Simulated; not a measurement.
PtSe:

```
Pt Se
1.0
     0.00000    2.79841    2.79841
     2.79841    0.00000    2.79841
     2.79841    2.79841    0.00000
Pt Se
1 1
Direct
  0.50000 0.50000 0.50000
  0.00000 0.00000 0.00000
```

The cell comes from a database or a generator and needn't be the stable form of this composition.

```yaml
Program: an electronic-structure code
Task: relaxation of cell and atoms
Functional: HSE06
Potentials_or_basis: built-in PAW
Cutoff: "420 eV (not typed: the program's choice for these potentials)"
k_mesh: 4 × 4 × 4
Occupations: fermi-dirac, width 0.05 eV
Spin: no spin polarisation
```

At the start: volume 21.91 Å³/atom.

Problem. How do energy, volume and symmetry change on relaxing?

Solution. It ends after 6 steps and the volume is 17.93 Å³/atom (-18.2 %); space group Fm-3m (No. 225, to 0.05 Å).

The path:
```
step  energy change (eV)  largest force (eV/Å)  volume (Å³)
   1              0.0000                0.0000        43.83
   2             -0.4701                0.0000        37.73
   3             -0.4928                0.0000        34.74
   4             -0.5092                0.0000        36.00
   5             -0.5094                0.0000        35.86
   6             -0.5072                0.0000        35.86
```

Final structure:
```
CELL_PARAMETERS angstrom
0.00000 2.61741 2.61741
2.61741 0.00000 2.61741
2.61741 2.61741 0.00000
ATOMIC_POSITIONS crystal
Pt 0.50000 0.50000 0.50000
Se 0.00000 0.00000 0.00000
```

Caveat: the k mesh is coarse (spacing up to 0.49 Å⁻¹), so the values aren't converged, least of all with exact exchange; the volume moved by over 15 %; the plane-wave basis is chosen anew once the cell has moved, so the energies of steps on either side of that aren't comparable; the PAW data sets come from PBE, with cores solved anew for the run's functional, which leaves a small shift of forces and pressure.

Run time: a run of the HSE06 cell relaxation behind this (2 atoms in its input) took 40 s of wall time on 2 threads of Arm Neoverse V1, with a peak memory of 0.74 GiB. Launch command: `dft run input.yaml --threads 2 --pin off --max-ram 5632MiB --backend cpu --events-out ev --progress --plain --runs-dir out`. The host was shared, so the time is rough. The program was a development build.
